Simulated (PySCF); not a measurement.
# methyl phenyl sulfoxide (C₇H₈OS): a tour of settings, part 2 of 2

PySCF 2.14.0. Atoms count from 0. The steps go on from the part before.

## Step 5: J couplings: PBE0/6-31++G**

The job: settings as JSON, then the geometry in Å.

```
{"job": {"kind": "j", "xc": "PBE0", "basis": "6-31++G**"}, "charge": 0, "multiplicity": 1}
C      2.613481     0.142677     0.426084
S      1.805283     0.487912    -1.206744
O      1.833689     1.941454    -1.365132
C      0.137988     0.085272    -0.581709
C     -0.260179    -1.236451    -0.485632
C     -1.528942    -1.527624    -0.014467
C     -2.385981    -0.500207     0.348806
C     -1.982064     0.820281     0.237024
C     -0.715137     1.115209    -0.236452
H      3.667940     0.378315     0.325271
H      2.480010    -0.906270     0.662428
H      2.162414     0.773091     1.184332
H      0.415785    -2.027151    -0.776854
H     -1.851134    -2.555204     0.065878
H     -3.375016    -0.731352     0.715705
H     -2.653664     1.618666     0.515002
H     -0.371470     2.133411    -0.348627
```

With the program's defaults for keys left out, this is: PBE0/6-31++G** indirect spin-spin coupling, non-relativistic, gas phase.

The program printed:

```text
coarse grid: 15272 points
cycle   1  E = -744.3129189722  dE =  1.776e+00  |g| = 8.568e-01  |ddm| = 1.707e+01
cycle   2  E = -743.6204596644  dE =  6.925e-01  |g| = 1.999e+00  |ddm| = 3.765e+01
cycle   3  E = -744.4573849504  dE = -8.369e-01  |g| = 2.364e-01  |ddm| = 3.021e+01
cycle   4  E = -744.4697918626  dE = -1.241e-02  |g| = 1.013e-01  |ddm| = 3.314e+00
cycle   5  E = -744.4723142394  dE = -2.522e-03  |g| = 2.619e-02  |ddm| = 1.528e+00
cycle   6  E = -744.4724806384  dE = -1.664e-04  |g| = 9.166e-03  |ddm| = 3.285e-01
cycle   7  E = -744.4725042545  dE = -2.362e-05  |g| = 1.760e-03  |ddm| = 5.496e-02
cycle   8  E = -744.4725051383  dE = -8.838e-07  |g| = 4.679e-04  |ddm| = 1.943e-02
final grid: 144392 points
cycle   9  E = -744.3819632865  dE = -2.797e-05  |g| = 1.058e-02  |ddm| = 3.918e-01
cycle  10  E = -744.3819292788  dE =  3.401e-05  |g| = 1.601e-02  |ddm| = 2.146e-01
cycle  11  E = -744.3819910586  dE = -6.178e-05  |g| = 3.327e-03  |ddm| = 1.510e-01
cycle  12  E = -744.3819933774  dE = -2.319e-06  |g| = 3.017e-04  |ddm| = 3.846e-02
cycle  13  E = -744.3819933972  dE = -1.981e-08  |g| = 1.289e-04  |ddm| = 4.887e-03
cycle  14  E = -744.3819934014  dE = -4.195e-09  |g| = 5.077e-05  |ddm| = 1.179e-03
cycle  15  E = -744.3819934021  dE = -6.798e-10  |g| = 1.166e-05  |ddm| = 7.361e-04
converged SCF energy = -744.3819934021

Indirect spin-spin couplings (Hz)
  i      j    bonds     total        FC       PSO       DSO        SD
  0 C    9 H    1    149.480   148.037     0.700     0.743         -
  0 C   10 H    1    144.875   143.379     0.711     0.785         -
  0 C   11 H    1    157.092   155.752     0.539     0.802         -
  0 C   12 H    4     -0.667    -0.736    -0.048     0.117         -
  0 C   13 H    5      0.369     0.411     0.104    -0.147         -
  0 C   14 H    6     -0.906    -0.845     0.129    -0.189         -
  0 C   15 H    5      0.334     0.397     0.117    -0.180         -
  0 C   16 H    4     -0.916    -0.886     0.018    -0.048         -
  1 S    9 H    2      2.208     2.257    -0.044    -0.004         -
  1 S   10 H    2      2.392     2.290     0.099     0.003         -
  1 S   11 H    2      0.281     0.453    -0.164    -0.008         -
  1 S   12 H    3      1.142     1.032     0.047     0.063         -
  1 S   13 H    4      0.384     0.385     0.062    -0.064         -
  1 S   16 H    3      0.611     0.729    -0.143     0.024         -
  2 O    9 H    3      0.137     0.431    -0.356     0.062         -
  2 O   10 H    3     -1.090    -1.630     0.195     0.346         -
  2 O   11 H    3     -0.621    -0.450    -0.163    -0.009         -
  2 O   12 H    4      0.288    -0.053     0.096     0.245         -
  2 O   16 H    4     -0.227    -0.100     0.185    -0.312         -
  3 C    9 H    3      6.184     6.405     0.119    -0.340         -
  3 C   10 H    3      0.039    -0.072    -0.167     0.278         -
  3 C   11 H    3      3.551     3.362    -0.163     0.351         -
  3 C   12 H    2     -3.896    -2.807    -0.993    -0.097         -
  3 C   13 H    3      6.805     6.999     0.210    -0.404         -
  3 C   14 H    4     -2.795    -2.713     0.275    -0.357         -
  3 C   15 H    3      6.790     6.962     0.231    -0.403         -
  3 C   16 H    2     -5.566    -4.460    -1.061    -0.045         -
  4 C    9 H    4      0.254     0.373     0.128    -0.246         -
  4 C   10 H    4      0.485     0.337    -0.208     0.356         -
  4 C   11 H    4     -0.166    -0.218     0.044     0.007         -
  4 C   12 H    1    163.442   162.280     0.106     1.055         -
  4 C   13 H    2     -1.914    -0.718    -0.908    -0.288         -
  4 C   14 H    3      6.738     7.000     0.216    -0.478         -
  4 C   15 H    4     -2.535    -2.402     0.282    -0.416         -
  4 C   16 H    3      5.175     5.407     0.214    -0.447         -
  5 C    9 H    5     -0.479    -0.386     0.147    -0.240         -
  5 C   11 H    5      0.201     0.225     0.039    -0.063         -
  5 C   12 H    2     -2.926    -1.709    -0.931    -0.287         -
  5 C   13 H    1    163.409   162.407     0.098     0.904         -
  5 C   14 H    2     -1.828    -0.605    -0.894    -0.329         -
  5 C   15 H    3      6.406     6.677     0.227    -0.498         -
  5 C   16 H    4     -2.265    -2.174     0.314    -0.405         -
  6 C    9 H    6      0.436     0.531     0.135    -0.230         -
  6 C   12 H    3      6.060     6.325     0.208    -0.474         -
  6 C   13 H    2     -2.088    -0.858    -0.897    -0.334         -
  6 C   14 H    1    162.107   161.123     0.093     0.891         -
  6 C   15 H    2     -1.825    -0.582    -0.907    -0.335         -
  6 C   16 H    3      6.580     6.830     0.211    -0.461         -
  7 C    9 H    5     -0.179    -0.083     0.149    -0.245         -
  7 C   11 H    5      0.200     0.173     0.004     0.023         -
  7 C   12 H    4     -2.401    -2.282     0.297    -0.416         -
  7 C   13 H    3      6.510     6.781     0.226    -0.498         -
  7 C   14 H    2     -2.194    -0.946    -0.918    -0.331         -
  7 C   15 H    1    165.159   164.208     0.046     0.905         -
  7 C   16 H    2     -2.690    -1.557    -0.857    -0.277         -
  8 C    9 H    4      0.680     0.786     0.164    -0.270         -
  8 C   12 H    3      4.906     5.160     0.201    -0.454         -
  8 C   13 H    4     -2.471    -2.327     0.268    -0.412         -
  8 C   14 H    3      6.441     6.703     0.211    -0.473         -
  8 C   15 H    2     -1.051     0.146    -0.922    -0.275         -
  8 C   16 H    1    168.553   167.578    -0.121     1.096         -
  9 H   10 H    2    -15.007   -14.698     2.161    -2.470         -
  9 H   11 H    2    -13.979   -13.706     2.081    -2.354         -
  9 H   12 H    5     -0.503    -0.239     0.408    -0.672         -
  9 H   13 H    6     -0.156     0.158     0.569    -0.882         -
  9 H   14 H    7     -0.570    -0.236     0.591    -0.926         -
  9 H   16 H    5     -0.482    -0.089     0.490    -0.883         -
 10 H   11 H    2    -14.586   -14.284     2.031    -2.333         -
 10 H   12 H    5      0.880     0.137    -1.150     1.893         -
 10 H   14 H    7     -0.172     0.033     0.412    -0.617         -
 10 H   15 H    6     -0.314    -0.030     0.531    -0.815         -
 10 H   16 H    5     -0.351     0.050     0.585    -0.986         -
 11 H   13 H    6     -0.210    -0.006     0.428    -0.632         -
 11 H   16 H    5      0.491     0.118    -0.578     0.950         -
 12 H   13 H    3      7.773     7.901     0.134    -0.262         -
 12 H   15 H    5      0.263     0.877     1.194    -1.807         -
 12 H   16 H    4      0.743     1.418     1.188    -1.863         -
 13 H   14 H    3      7.335     7.545     0.193    -0.403         -
 13 H   15 H    4      0.237     0.870     1.215    -1.849         -
 13 H   16 H    5      0.181     0.778     1.184    -1.781         -
 14 H   15 H    3      7.308     7.524     0.194    -0.410         -
 14 H   16 H    4      0.275     0.851     1.171    -1.747         -
 15 H   16 H    3      8.131     8.219     0.138    -0.226         -
```

It took 38 s on 1 thread of Arm Neoverse V1, shared host; peak memory 0.93 GiB.

The basis is not made for couplings: without tight functions at the nuclei these values are rough.

In short: J(C4,H12) 166.0 Hz, J(C5,H13) 164.3 Hz, J(C6,H14) 162.1 Hz (means over like pairs).

## Step 6: Nuclear shieldings: BLYP/ANO-RCC-VDZP

Same as in step 5 but for these lines:

```diff
@@ -1,2 +1,2 @@
-{"job": {"kind": "j", "xc": "PBE0", "basis": "6-31++G**"}, "charge": 0, "multiplicity": 1}
+{"job": {"kind": "nmr", "xc": "BLYP", "basis": "ANO-RCC-VDZP", "pop": true, "grid": 1, "scf": {"aux": "def2-qzvpp-jkfit"}}, "charge": 0, "multiplicity": 1}
 C      2.613481     0.142677     0.426084
```

With the program's defaults for keys left out, this is: GIAO BLYP/ANO-RCC-VDZP NMR shielding, non-relativistic, gas phase.

The program printed:

```text
final grid: 67536 points
cycle   1  E = -744.3613722104  dE =  1.523e+00  |g| = 1.095e+00  |ddm| = 6.188e+00
cycle   2  E = -741.5941395532  dE =  2.767e+00  |g| = 3.410e+00  |ddm| = 5.704e+00
cycle   3  E = -744.5196842692  dE = -2.926e+00  |g| = 6.441e-01  |ddm| = 5.415e+00
cycle   4  E = -744.6158344721  dE = -9.615e-02  |g| = 2.877e-01  |ddm| = 1.175e+00
cycle   5  E = -744.6331131392  dE = -1.728e-02  |g| = 1.172e-01  |ddm| = 3.872e-01
cycle   6  E = -744.6363428354  dE = -3.230e-03  |g| = 4.723e-02  |ddm| = 1.687e-01
cycle   7  E = -744.6369537109  dE = -6.109e-04  |g| = 1.436e-02  |ddm| = 6.596e-02
cycle   8  E = -744.6370050966  dE = -5.139e-05  |g| = 4.899e-03  |ddm| = 2.077e-02
cycle   9  E = -744.6370091808  dE = -4.084e-06  |g| = 2.350e-03  |ddm| = 6.314e-03
cycle  10  E = -744.6370102292  dE = -1.048e-06  |g| = 1.366e-03  |ddm| = 4.008e-03
cycle  11  E = -744.6370106994  dE = -4.702e-07  |g| = 4.040e-04  |ddm| = 1.741e-03
cycle  12  E = -744.6370107440  dE = -4.454e-08  |g| = 8.211e-05  |ddm| = 5.612e-04
cycle  13  E = -744.6370107449  dE = -9.886e-10  |g| = 5.927e-05  |ddm| = 1.557e-04
cycle  14  E = -744.6370107458  dE = -8.968e-10  |g| = 1.862e-05  |ddm| = 7.945e-05
converged SCF energy = -744.6370107458

GIAO shielding tensors (ppm)
atom      isotropic    diamagn.    paramagn.     s11        s22        s33       span
  0 C      127.658     242.461    -114.803     91.073    115.273    176.629     85.556
  1 S      209.172    1069.571    -860.399     62.416     92.162    472.938    410.522
  2 O      279.073     393.266    -114.193     72.049    306.011    459.160    387.111
  3 C       23.772     261.388    -237.616    -40.169    -15.187    126.672    166.841
  4 C       63.420     256.244    -192.824    -32.387     48.067    174.581    206.968
  5 C       58.928     252.131    -193.204    -41.473     44.821    173.435    214.908
  6 C       56.785     250.855    -194.070    -45.256     42.371    173.240    218.496
  7 C       56.289     252.561    -196.272    -46.331     41.412    173.785    220.116
  8 C       64.587     255.889    -191.302    -38.537     35.041    197.258    235.795
  9 H       29.219      28.695       0.524     26.615     27.293     33.750      7.135
 10 H       29.925      32.693      -2.768     26.160     29.468     34.147      7.987
 11 H       29.742      33.509      -3.767     26.942     29.429     32.855      5.914
 12 H       24.605      34.575      -9.970     21.667     23.025     29.121      7.454
 13 H       24.222      30.711      -6.489     21.358     24.047     27.261      5.903
 14 H       24.145      29.183      -5.038     21.432     23.913     27.090      5.658
 15 H       23.868      30.845      -6.977     20.944     23.555     27.105      6.161
 16 H       23.417      34.876     -11.460     19.783     21.519     28.948      9.165
```

Wall time 1.7 min (1 thread of Arm Neoverse V1, shared host); peak memory 0.61 GiB.

In short: δ C3 158.2, C6 125.2, C5 124.4, C4 118.0, H12 7.85, H13 7.81 ppm (means over like atoms).

## Step 7: Comparing the runs: NMR shifts

Shifts (ppm) of some atoms, chosen among heavy atoms and hydrogens apart, means over like atoms, with basis size and wall time:

| run | C3 | C6 | C4 | C0 | H13 | H14 | O2 | functions | time |
| --- | --- | --- | --- | --- | --- | --- | --- | --- | --- |
| KT2/pcSseg-1 | 151.4 | 124.6 | 116.7 | 53.3 | 7.50 | 7.38 | 56.2 | 200 | 47 s |
| BLYP/ANO-RCC-VDZP | 158.2 | 125.2 | 118.0 | 54.3 | 7.81 | 7.71 | 49.8 | 170 | 1.7 min |

## Step 8: Run by run: spin-spin couplings

Couplings (Hz), each a mean over the pairs like the one named, with basis size and wall time:

| run | C4–H12 | C5–H13 | C6–H14 | C0–H9 | H9–H10 | H12–H13 | C3–H13 | functions | time |
| --- | --- | --- | --- | --- | --- | --- | --- | --- | --- |
| OPBE/6-311G** | 131.1 | 131.3 | 129.1 | 116.0 | -11.6 | 6.7 | 7.1 | 218 | 52 s |
| PBE0/6-31++G** | 166.0 | 164.3 | 162.1 | 150.5 | -14.5 | 8.0 | 6.8 | 214 | 38 s |

## Step 9: Outcome

What follows sums up all 2 parts.

| quantity | value |
| --- | --- |
| 13C shifts against TMS (KT2/pcSseg-1, means over atoms taken as alike) | 151.4, 124.6, 123.8, 116.7, 53.3 ppm |
| 1H shifts against TMS (KT2/pcSseg-1, means over atoms taken as alike) | 7.54, 7.50, 7.38, 2.19 ppm |
| 17O shifts against H2O (KT2/pcSseg-1) | 56.2 ppm |
| shieldings of S (KT2/pcSseg-1) | S1 210.0 ppm |
| largest coupling of the table (OPBE/6-311G**) | 1J(C,H) C5–H13, 131.3 Hz (mean over like pairs) |
| range of the shift of C3 | 151.4 to 158.2 ppm |
| range of J(C4,H12), mean over like pairs | 131.1 to 166.0 Hz |
| property runs in this session | 5, of which 1 failed and 0 gave unsound results |

What this shows: Single values in the summary come from the first sound run of each kind (KT2/pcSseg-1; OPBE/6-311G**), which need not be the best level. At KT2/pcSseg-1: The largest span, 401 ppm, is at S1, where the paramagnetic term is -845 ppm. NICS(1)zz of -28 ppm above the planar ring from C3 marks a diatropic (aromatic) ring current. Of the pairs tabulated at OPBE/6-311G**, C5–H13 (mean over like pairs) couples most strongly (131.3 Hz; Fermi contact 130.1 Hz). Couplings across rotatable bonds belong to this one conformer; where others are populated, the observed values are averages. Among the atoms with a shift in every run: In ppm, C3 moves most: its shift spreads over 6.9 ppm, from 151.4 (KT2/pcSseg-1) to 158.2 (BLYP/ANO-RCC-VDZP). The coupling C4–H12, as a mean over pairs of its kind, runs from 131.1 Hz (OPBE/6-311G**) to 166.0 Hz (PBE0/6-31++G**). Couplings from bases without tight functions are rough.
